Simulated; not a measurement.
# CrPtC4N4: one candidate of a structure search, part 2 of 4

Aim: relax a trial structure of CrPtC4N4 and see where it ends.

DFT PBE, scalar-relativistic, plane waves, PAW.

## (3) Rough relaxation on the coarse mesh

Input file input.yaml:

```yaml
crystal:
  lattice:
    - [7.23440948, 0.0, 0.0]
    - [0.0, 7.23440948, 0.0]
    - [0.0, 0.0, 3.41433666]
  atoms:
    - { symbol: Cr, position: [0.0, 0.0, 0.0], spin: 3.0 }
    - { symbol: Pt, position: [0.5, 0.5, 0.0] }
    - { symbol: C, position: [0.1894243, 0.8105757, 0.0] }
    - { symbol: C, position: [0.8105757, 0.1894243, 0.0] }
    - { symbol: C, position: [0.1894243, 0.1894243, 0.0] }
    - { symbol: C, position: [0.8105757, 0.8105757, 0.0] }
    - { symbol: "N", position: [0.30378262, 0.69621738, 0.0] }
    - { symbol: "N", position: [0.69621738, 0.30378262, 0.0] }
    - { symbol: "N", position: [0.30378262, 0.30378262, 0.0] }
    - { symbol: "N", position: [0.69621738, 0.69621738, 0.0] }
basis:
  ecutwfc: 420
kpoints:
  mp_grid: { grid: [4, 4, 6] }
hamiltonian:
  xc: pbe
scf:
  occupations: { method: gaussian, width: 0.1 }
  lower_state_search: "off"
output:
  forces: true
  stress: true
  eigenvalues: true
  populations: true
magnetization:
  spin_polarized: true
relax:
  adjacent_minimum: "off"
  f_tol: 0.04
  max_steps: 70
  cell: { stress_tol: 0.4 }
```

Started as:

```bash
$ dft run input.yaml --threads 1 --pin off --max-ram 2560MiB --backend cpu --events-out ev --progress --plain --runs-dir out
```

What it wrote:

```text
Warning: RAYON_NUM_THREADS=1 ignored (pool sized by the plan → 1); use --threads N
Engine: dft, x86_64-unknown-linux-gnu
Pseudopotentials: kind: paw
Pseudopotential: Cr, paw, valence charge 14, recommended cutoff 420 eV (normal), Cr.paw
Pseudopotential: Pt, paw, valence charge 18, recommended cutoff 420 eV (normal), Pt.paw
Pseudopotential: C, paw, valence charge 4, recommended cutoff 420 eV (normal), C.paw
Pseudopotential: N, paw, valence charge 5, recommended cutoff 420 eV (normal), N.paw
Functional definition: PBE
  parameter kappa = 0.804
  parameter beta = 0.06672455060314922
  exchange = pbe_x(kappa = kappa, mu = beta*pi^2/3)
  correlation = pbe_c(beta = beta)
Crystal: 10 atoms, lattice volume = 178.695 Å³
Basis set: ecut = 420 eV, 3499 PW (Γ), exchange–correlation on 100×100×48 points (8 copies of the dense FFT grid, shifted against one another)
Bands: 46, of which v1, the nominal top of the filled ones, is band 34 counted from 1 (33 counted from 0)
Symmetry: 16 space group operations
Space group: P4/mmm (ITA 123), of the structure as read, at distance tolerance 5.6e-5 Å
Magnetic group: BNS 123.339 (UNI 999), of the structure as read, at distance tolerance 5.6e-5 Å
k-points: 24 of 96
Non-local potential: Cr, projectors of the file, l = 0: 3, l = 1: 2, l = 2: 3, l = 3: 1
Non-local potential: Pt, projectors of the file, l = 0: 3, l = 1: 2, l = 2: 2, l = 3: 1
Non-local potential: C, projectors of the file, l = 0: 2, l = 1: 2, l = 2: 1
Non-local potential: N, projectors of the file, l = 0: 2, l = 1: 2, l = 2: 1
PAW form: soft (Blöchl's): semilocal exchange-correlation on the pseudo side does not see the compensation charge
PAW one-centre angular grid: Cr, 590 points (default); XC on 64 Gauss nodes
PAW one-centre angular grid: Pt, 590 points (default); XC on 64 Gauss nodes
PAW one-centre angular grid: C, 110 points (default); XC on 64 Gauss nodes
PAW one-centre angular grid: N, 110 points (default); XC on 64 Gauss nodes
Initial density: superposition of atomic densities (chi_scale 0.1, normalization cell, long waves kept (reshape's long-wave potential 0.90 eV rms))
Starting moments: Σ|m| = 3 μB on 1 of 10 sites
Initial wavefunctions: pseudopotential atomic-orbital guess
Functional: x = pbe(κ = 0.804, μ = 0.2195149727645171), c = pbe(β = 0.06672455060314922)
SCF iter   1: F=—  HF=-18474.723174 eV  |F-HF|=—  |Δ(HF+E_count)|=         —  Δρ=2.01e-1 (↑1.49e-1 ↓2.01e-1)  dr2=6.80e2  dr2_m=2.28e0  M=1.167 μB ∫|m|=1.243 μB  β_m=0.30  ethr=3.10e-3  ⟨swp⟩=6.0  Hψ=9059  notcnv=0
preconditioner: auto → none  [metal: Δε(μ)=0.006 eV  Ē_g=11.201 eV  σ=0.100 eV  W_gap=0.03  n_scr=38 (ndim 8)  ℏωp=20.0 eV  f_vac=0.178  D(μ)=6.96/eV (n_scr^D=54)  sad-step TF]
SCF iter   2: F=—  HF=-18448.207151 eV  |F-HF|=—  |Δ(HF+E_count)|=    2.65e1  Δρ=1.35e-1 (↑1.35e-1 ↓6.92e-2)  dr2=6.79e1  dr2_m=2.58e0  M=2.043 μB ∫|m|=2.070 μB  β_m=0.30  ethr=3.10e-3  ⟨swp⟩=4.0  Hψ=6605  notcnv=0  defer=208
SCF iter   3: F=—  HF=-18439.669675 eV  |F-HF|=—  |Δ(HF+E_count)|=    8.54e0  Δρ=4.48e-2 (↑4.48e-2 ↓4.42e-2)  dr2=2.05e1  dr2_m=5.18e-1  M=3.872 μB ∫|m|=3.982 μB  β_m=0.30  ethr=3.10e-3  ⟨swp⟩=4.1  Hψ=6284  notcnv=0  defer=167
SCF iter   4: F=—  HF=-18436.926066 eV  |F-HF|=—  |Δ(HF+E_count)|=    2.74e0  Δρ=2.96e-2 (↑2.81e-2 ↓2.96e-2)  dr2=5.61e0  dr2_m=1.07e-1  M=3.701 μB ∫|m|=3.862 μB  β_m=0.30  ethr=3.10e-3  ⟨swp⟩=3.1  Hψ=4729  notcnv=0  defer=185
SCF iter   5: F=—  HF=-18436.124091 eV  |F-HF|=—  |Δ(HF+E_count)|=   8.02e-1  Δρ=1.50e-2 (↑1.07e-2 ↓1.50e-2)  dr2=8.62e-1  dr2_m=1.19e-1  M=3.688 μB ∫|m|=3.929 μB  β_m=0.30  ethr=3.10e-3  ⟨swp⟩=2.3  Hψ=4334  notcnv=0  defer=242
SCF iter   6: F=—  HF=-18436.069048 eV  |F-HF|=—  |Δ(HF+E_count)|=   5.50e-2  Δρ=1.32e-2 (↑1.32e-2 ↓1.14e-2)  dr2=1.98e-1  dr2_m=1.85e-1  M=3.874 μB ∫|m|=4.161 μB  β_m=0.30  ethr=1.27e-3  ⟨swp⟩=2.4  Hψ=2920  notcnv=0  defer=227
SCF iter   7: F=—  HF=-18436.073685 eV  |F-HF|=—  |Δ(HF+E_count)|=   4.64e-3  Δρ=9.48e-3 (↑9.48e-3 ↓7.26e-3)  dr2=3.59e-2  dr2_m=1.09e-1  M=3.924 μB ∫|m|=4.238 μB  β_m=0.30  ethr=2.90e-4  ⟨swp⟩=2.3  Hψ=3674  notcnv=0  defer=228
SCF iter   8: F=—  HF=-18436.097644 eV  |F-HF|=—  |Δ(HF+E_count)|=   2.40e-2  Δρ=6.92e-3 (↑6.92e-3 ↓5.44e-3)  dr2=1.90e-2  dr2_m=6.04e-2  M=3.940 μB ∫|m|=4.281 μB  β_m=0.30  ethr=5.29e-5  ⟨swp⟩=1.3  Hψ=2570  notcnv=0  defer=228
Mixer restart at iter 8: flushing history
spin-set hold released at iteration 8 (the charge has settled, or the pull on large starting moments outlasts its swing): the magnetisation degrees of freedom join the quasi-Newton model from the next iteration; the mixer history was flushed
SCF iter   9: F=—  HF=-18436.112326 eV  |F-HF|=—  |Δ(HF+E_count)|=   1.47e-2  Δρ=4.29e-3 (↑3.15e-3 ↓4.29e-3)  dr2=3.16e-2  dr2_m=1.93e-2  M=3.911 μB ∫|m|=4.269 μB  β_m=0.36  ethr=2.79e-5  ⟨swp⟩=2.0  Hψ=3338  notcnv=0  defer=228
SCF iter  10: F=—  HF=-18436.131160 eV  |F-HF|=—  |Δ(HF+E_count)|=   1.88e-2  Δρ=7.05e-3 (↑7.05e-3 ↓3.37e-3)  dr2=1.22e-1  dr2_m=3.61e-2  M=3.986 μB ∫|m|=4.377 μB  β_m=0.13  ethr=2.79e-5  ⟨swp⟩=2.2  Hψ=4002  notcnv=0  defer=230  recentre
SCF iter  11: F=—  HF=-18436.119825 eV  |F-HF|=—  |Δ(HF+E_count)|=   1.13e-2  Δρ=2.80e-3 (↑2.80e-3 ↓2.66e-3)  dr2=8.65e-4  dr2_m=1.18e-2  M=3.955 μB ∫|m|=4.345 μB  β_m=0.22  ethr=2.79e-5  ⟨swp⟩=2.1  Hψ=3489  notcnv=0  defer=233
SCF iter  12: F=—  HF=-18436.126866 eV  |F-HF|=—  |Δ(HF+E_count)|=   7.04e-3  Δρ=4.26e-4 (↑3.47e-4 ↓4.26e-4)  dr2=2.31e-4  dr2_m=1.76e-4  M=3.976 μB ∫|m|=4.418 μB  β_m=0.35  ethr=1.27e-6  ⟨swp⟩=2.6  Hψ=4152  notcnv=0  defer=233
SCF iter  13: F=—  HF=-18436.126953 eV  |F-HF|=—  |Δ(HF+E_count)|=   8.68e-5  Δρ=4.39e-4 (↑4.39e-4 ↓2.27e-4)  dr2=1.82e-4  dr2_m=1.59e-4  M=3.979 μB ∫|m|=4.427 μB  β_m=0.37  ethr=3.39e-7  ⟨swp⟩=2.0  Hψ=3292  notcnv=0  defer=233
SCF iter  14: F=—  HF=-18436.127025 eV  |F-HF|=—  |Δ(HF+E_count)|=   7.26e-5  Δρ=1.95e-4 (↑1.95e-4 ↓1.74e-4)  dr2=1.52e-5  dr2_m=5.29e-5  M=3.979 μB ∫|m|=4.436 μB  β_m=0.58  ethr=2.68e-7  ⟨swp⟩=2.4  Hψ=3146  notcnv=0  defer=233
SCF iter  15: F=—  HF=-18436.126936 eV  |F-HF|=—  |Δ(HF+E_count)|=   8.90e-5  Δρ=8.01e-5 (↑8.01e-5 ↓4.71e-5)  dr2=5.20e-6  dr2_m=6.40e-6  M=3.979 μB ∫|m|=4.446 μB  β_m=0.74  ethr=2.23e-8  ⟨swp⟩=2.6  Hψ=3605  notcnv=0  defer=235
SCF iter  16: F=—  HF=-18436.126942 eV  |F-HF|=—  |Δ(HF+E_count)|=   5.71e-6  Δρ=2.54e-5 (↑2.54e-5 ↓1.89e-5)  dr2=8.31e-7  dr2_m=6.12e-7  M=3.979 μB ∫|m|=4.449 μB  β_m=0.81  ethr=7.64e-9  ⟨swp⟩=2.1  Hψ=3142  notcnv=0  defer=235
SCF iter  17: F=—  HF=-18436.126942 eV  |F-HF|=—  |Δ(HF+E_count)|=   4.52e-7  Δρ=1.32e-5 (↑1.32e-5 ↓4.35e-6)  dr2=2.71e-7  dr2_m=1.09e-7  M=3.979 μB ∫|m|=4.451 μB  β_m=0.84  ethr=1.22e-9  ⟨swp⟩=2.0  Hψ=3205  notcnv=0  defer=235
iter 18 did not close the SCF: its close was put off until two iterations running show no level that it waits for move by more than its bar (scf_convergence_deferred on its scf_iter line)
SCF iter  18: F=-18436.126942 eV  HF=-18436.126942 eV  |F-HF|=4.12e-8  |Δ(HF+E_count)|=   8.73e-9  Δρ=2.92e-6 (↑2.92e-6 ↓1.90e-6)  dr2=4.64e-8  dr2_m=1.29e-9  M=3.979 μB ∫|m|=4.451 μB  β_m=0.69  ethr=1.47e-10  ⟨swp⟩=11.1  Hψ=9916  notcnv=0
iter 19 did not close the SCF: its close was put off until two iterations running show no level that it waits for move by more than its bar (scf_convergence_deferred on its scf_iter line)
SCF iter  19: F=-18436.126942 eV  HF=-18436.126942 eV  |F-HF|=7.13e-9  |Δ(HF+E_count)|=   8.19e-9  Δρ=1.16e-6 (↑1.16e-6 ↓7.16e-7)  dr2=8.04e-9  dr2_m=5.47e-10  M=3.979 μB ∫|m|=4.451 μB  β_m=0.61  ethr=6.82e-11  ⟨swp⟩=2.0  Hψ=6493  notcnv=0
SCF iter  20: F=-18436.126942 eV  HF=-18436.126942 eV  |F-HF|=7.37e-9  |Δ(HF+E_count)|=  1.46e-11  Δρ=1.21e-6 (↑1.21e-6 ↓4.48e-7)  dr2=7.75e-9  dr2_m=4.88e-10  M=3.979 μB ∫|m|=4.451 μB  ethr=1.18e-11  ⟨swp⟩=1.0  Hψ=5417  notcnv=0
SCF 1 converged in 20 iterations: F = -18436.126942 eV  dr2 = 7.75e-9
relax step   1: F+E_penalty+E_count = -18436.12694225 eV  Δ(F+E_penalty+E_count) = +0.000e0 eV  max|allowed force component| = 1.143e0 eV/Å  Δτ_max = 0.0000 Å  P = +1.227 GPa  Ω = 178.695 Å³  (20 SCF iters, dr2 threshold 1.00e-7 eV, accepted)
[... from here on, the SCF cycles and remarks between the steps are left out ...]
relax step   2: F+E_penalty+E_count = -18436.51192897 eV  Δ(F+E_penalty+E_count) = -3.850e-1 eV  max|allowed force component| = 5.072e-1 eV/Å  Δτ_max = 0.0542 Å  P = +1.237 GPa  Ω = 187.589 Å³  energy of the carried Pulay correction = -1.878e-2 eV  (11 SCF iters, dr2 threshold 1.00e-6 eV, accepted)
relax step   3: F+E_penalty+E_count = -18436.56740488 eV  Δ(F+E_penalty+E_count) = -5.548e-2 eV  max|allowed force component| = 1.075e-1 eV/Å  Δτ_max = 0.0289 Å  P = +0.220 GPa  Ω = 193.249 Å³  energy of the carried Pulay correction = -3.027e-2 eV  (11 SCF iters, dr2 threshold 1.00e-6 eV, accepted)
relax step   4: F+E_penalty+E_count = -18436.56908323 eV  Δ(F+E_penalty+E_count) = -1.678e-3 eV  max|allowed force component| = 8.718e-3 eV/Å  Δτ_max = 0.0050 Å  P = +0.000 GPa  Ω = 193.561 Å³  energy of the carried Pulay correction = -3.089e-2 eV  (7 SCF iters, dr2 threshold 7.22e-7 eV, accepted)
relax step   5: F+E_penalty+E_count = -18436.62415253 eV  Δ(F+E_penalty+E_count) = -5.507e-2 eV  max|allowed force component| = 1.172e-2 eV/Å  Δτ_max = 0.0000 Å  P = +0.381 GPa  Ω = 193.561 Å³  stress off target by 7.02e-1 GPa  SCF on the basis re-selected at this cell (its energy is not comparable with the rows above)  (8 SCF iters)
relax step   6: F+E_penalty+E_count = -18436.62847674 eV  Δ(F+E_penalty+E_count) = -4.324e-3 eV  max|allowed force component| = 8.848e-3 eV/Å  Δτ_max = 0.0014 Å  P = +0.186 GPa  Ω = 198.728 Å³  energy of the carried Pulay correction = -1.183e-2 eV  (10 SCF iters, dr2 threshold 1.00e-6 eV, accepted)
relax step   7: F+E_penalty+E_count = -18436.62116127 eV  Δ(F+E_penalty+E_count) = +7.315e-3 eV  max|allowed force component| = 3.521e-3 eV/Å  Δτ_max = 0.0009 Å  P = -0.004 GPa  Ω = 203.360 Å³  energy of the carried Pulay correction = -2.399e-2 eV  (10 SCF iters, accepted)
relax step   8: F+E_penalty+E_count = -18436.65200862 eV  Δ(F+E_penalty+E_count) = -3.085e-2 eV  max|allowed force component| = 5.652e-3 eV/Å  Δτ_max = 0.0000 Å  P = +0.078 GPa  Ω = 203.360 Å³  stress off target by 2.93e-1 GPa  SCF on the basis re-selected at this cell (its energy is not comparable with the rows above)  (7 SCF iters)
basis re-selected at this cell: Δ(F+E_penalty+E_count) = -3.085e-2 eV, ΔP = +0.082 GPa vs the last step (what re-selecting the basis moved, of the pressure what is left beyond the Pulay correction that the steps carried, after the strain that the cell walked since its last selection, with what the two solves' SCF thresholds leave and, on support functions, any second-order correction that the steps lacked; it is no measure of the basis error at this ecutwfc). The dense FFT grid was sized anew with the basis: this SCF ran on 50×50×27 points, the steps before it on 50×50×25, so part of this shift can come from that change (see relax.cell in the input reference). This SCF's stress stands 2.93e-1 GPa from its target on what of the cell is left free (relax.cell.stress_tol is 4.00e-1 GPa) and its largest allowed force component is 5.65e-3 eV/Å (relax.f_tol is 4.00e-2 eV/Å): within both
SCF converged after 7 iterations
Magnetization: 4.0000 μB (36.0000 up, 32.0000 down)
Absolute magnetization: 4.4309 μB (∫|ρ↑−ρ↓|, with the PAW one-centre terms)
Spin contamination: 0.0212 ħ² per cell (⟨S²⟩ above its minimum at these occupations)
Per-site moments (μB) at R_I (Å): [(2.79360477066204, 0.8453589253589832), (0.04227327648700431, 0.8051069512793245), (-0.020573919288107655, 0.48148864312903744), (-0.02057391928810757, 0.48148864312903744), (-0.0205739192881076, 0.48148864312903744), (-0.020573919288107576, 0.48148864312903744), (0.033927749521661915, 0.48148864312903744), (0.033927749521661985, 0.48148864312903744), (0.03392774952166188, 0.48148864312903744), (0.033927749521661825, 0.48148864312903744)]
Free energy (F): -18436.652009 eV
Harris-Foulkes:  -18436.652009 eV  (|F-HF|=3.91e-9)
Internal energy: -18436.652009 eV  (E = F + TS)
E sigma→0 (E₀):  -18436.652009 eV
Fermi energy:    2.377613 eV
--- Per-component energies (eV) ---
  E_band       = -1115.651980
  E_kinetic    = 1831.630529
  E_local      = -8914.892107  (includes V_loc(G=0)·N_el)
  E_nonlocal   = 582.305157
  E_hartree    = 3510.145171
  E_xc         = -817.168172
  E_vxc        = -1000.852620  (∫ρ·V_xc dr)
  E_paw        = -11557.855399  (= ΣΔE_a)
  E_vpaw       = -634.132473  (= ΣTr[D̂ρ^β])
  E_aug_tail   = 0.000940  (compensation charges beyond the density's cutoff)
  E_ewald      = -3070.818128
  E_smearing   = -0.000000  (= −TS)
  E_closure    = -0.000000  (closes the sum)
  Σ components = -18436.652009   (vs F -18436.652009, Δ=0.00e0)
--- Forces (eV/Å), atoms counted from 1 ---
  atom   1  Cr     0.00000000     0.00000000     0.00000000
  atom   2  Pt    -0.00000000    -0.00000000     0.00000000
  atom   3  C      0.00478451    -0.00478451     0.00000000
  atom   4  C     -0.00478451     0.00478451     0.00000000
  atom   5  C      0.00478451     0.00478451     0.00000000
  atom   6  C     -0.00478451    -0.00478451     0.00000000
  atom   7  N     -0.00565152     0.00565152     0.00000000
  atom   8  N      0.00565152    -0.00565152     0.00000000
  atom   9  N     -0.00565152    -0.00565152     0.00000000
  atom  10  N      0.00565152     0.00565152     0.00000000
  max |Σ_I F_I| component: 1.21e-17 eV/Å
--- Stress (GPa, compression-positive) ---
       -0.029993       0.000000       0.000000
        0.000000      -0.029993       0.000000
        0.000000       0.000000       0.293228
  P = ⅓ Tr σ = 0.0777 GPa (0.777 kbar)
--- Band table (eV; the first three rows and the last of 48) ---
  k-point 0 ↑: bands = ["-96.8715", "-70.3881", "-51.4667", "-51.4667", "-50.3352", "-41.7615", "-41.7467", "-41.7467", "-16.3000", "-16.0336", "-16.0113", "-16.0113", "-8.1442", "-7.6821", "-5.5525", "-5.5525", "-4.6134", "-4.1795", "-3.1061", "-2.7191", "-2.7191", "-2.2430", "-2.2430", "-2.1279", "-1.8237", "-1.8237", "-1.6669", "-1.3185", "-0.8376", "-0.5015", "0.0927", "0.0927", "0.7608", "1.3562", "1.4830", "1.4830", "4.4324", "5.2521", "6.0263", "6.2551", "6.2551", "6.4586", "7.2143", "7.3609", "7.6914", "7.6914"]
[... 3 lines left out ...]
--- Relaxed structure (6 steps of the walk, 6 accepted, 2 SCFs on fresh bases) ---
  F+E_penalty+E_count = -18436.65200862 eV   max|allowed force component| = 5.652e-3 eV/Å   (the final SCF, on the basis selected at the relaxed cell)
  cell:  # Å, volume = 203.3604 Å³
    - [7.309185445375996, 1.8552424132988599e-34, 0.0]
    - [-6.184141377662867e-34, 7.309185445375996, 0.0]
    - [0.0, 0.0, 3.806522850564112]
  atoms:
    - { symbol: Cr, position: [-5.620027672003776e-20, -1.4761939351796576e-19, 0.0] }
    - { symbol: Pt, position: [0.49999999999999994, 0.49999999999999994, 0.0] }
    - { symbol: C, position: [0.1982591367500736, 0.8017408632499263, 0.0] }
    - { symbol: C, position: [0.8017408632499263, 0.1982591367500736, 0.0] }
    - { symbol: C, position: [0.1982591367500736, 0.1982591367500736, 0.0] }
    - { symbol: C, position: [0.8017408632499263, 0.8017408632499263, 0.0] }
    - { symbol: N, position: [0.3111810210268501, 0.6888189789731498, 0.0] }
    - { symbol: N, position: [0.6888189789731498, 0.3111810210268501, 0.0] }
    - { symbol: N, position: [0.3111810210268501, 0.3111810210268501, 0.0] }
    - { symbol: N, position: [0.6888189789731498, 0.6888189789731498, 0.0] }
--- Löwdin populations: 10 sites ---
  site symbol       q [e]    m [muB]
     0     Cr     13.1995     3.7789
     1     Pt     17.1705     0.0418
     2      C      4.0919    -0.0642
     3      C      4.0919    -0.0642
     4      C      4.0919    -0.0642
     5      C      4.0919    -0.0642
     6      N      5.1867     0.1015
     7      N      5.1867     0.1015
     8      N      5.1867     0.1015
     9      N      5.1867     0.1015
  spilling = 0.007581 (of n_electrons = 68.000000)
```

It took 4.4 min on 1 thread of Intel Xeon Platinum 8259CL at 2.50GHz (Skylake/Cascade Lake), shared host; peak memory 0.74 GiB.

Relaxation path:

| step | energy from step 1 (eV/cell) | largest force component (eV/Å) | pressure (GPa) | volume (Å³) |
| --- | --- | --- | --- | --- |
| 1 | 0.0000 | 1.1428 | 1.23 | 178.70 |
| 2 | -0.3850 | 0.5072 | 1.24 | 187.59 |
| 3 | -0.4405 | 0.1075 | 0.22 | 193.25 |
| 4 | -0.4421 | 0.0087 | 0.00 | 193.56 |
| 5 | -0.4972 | 0.0117 | 0.38 | 193.56 |
| 6 | -0.5015 | 0.0088 | 0.19 | 198.73 |
| 7 | -0.4942 | 0.0035 | 0.00 | 203.36 |
| 8 | -0.5251 | 0.0057 | 0.08 | 203.36 |

Step 1 is the start. Steps 5, 8 each repeat the geometry before them on a plane-wave basis chosen anew, so the energy can jump there without any move. The walk judges its steps with a correction for the finite basis (Pulay term) that this column leaves out, so accepted steps can climb here and lower ones be refused.

|  | before | after | change |
| --- | --- | --- | --- |
| a (Å) | 7.234 | 7.309 | +1.0 % |
| b (Å) | 7.234 | 7.309 | +1.0 % |
| c (Å) | 3.414 | 3.807 | +11.5 % |
| volume (Å³/atom) | 17.87 | 20.34 | +13.8 % |
| shortest distance (Å) | 1.170 | 1.167 | -0.2 % |
| space group (0.01 Å) | P4/mmm | P4/mmm | same |

The end holds layers, chains or molecules that no bond joins, and this functional has no dispersion term, so the space between them comes out too large.

The run keeps the 16 symmetry operations of the start, so it could not have lowered the symmetry.

Per atom:

```
atom  moment in the atom's sphere (μB)  Löwdin electrons
 Cr1                              2.79             13.20
 Pt2                              0.04             17.17
  C3                             -0.02              4.09
  C4                             -0.02              4.09
  C5                             -0.02              4.09
  C6                             -0.02              4.09
  N7                              0.03              5.19
  N8                              0.03              5.19
  N9                              0.03              5.19
 N10                              0.03              5.19
```

The Löwdin counts miss 0.52 of the 68 electrons, which the atomic orbitals do not span, so they are no charges.

(Continued in part 3 of 4.)
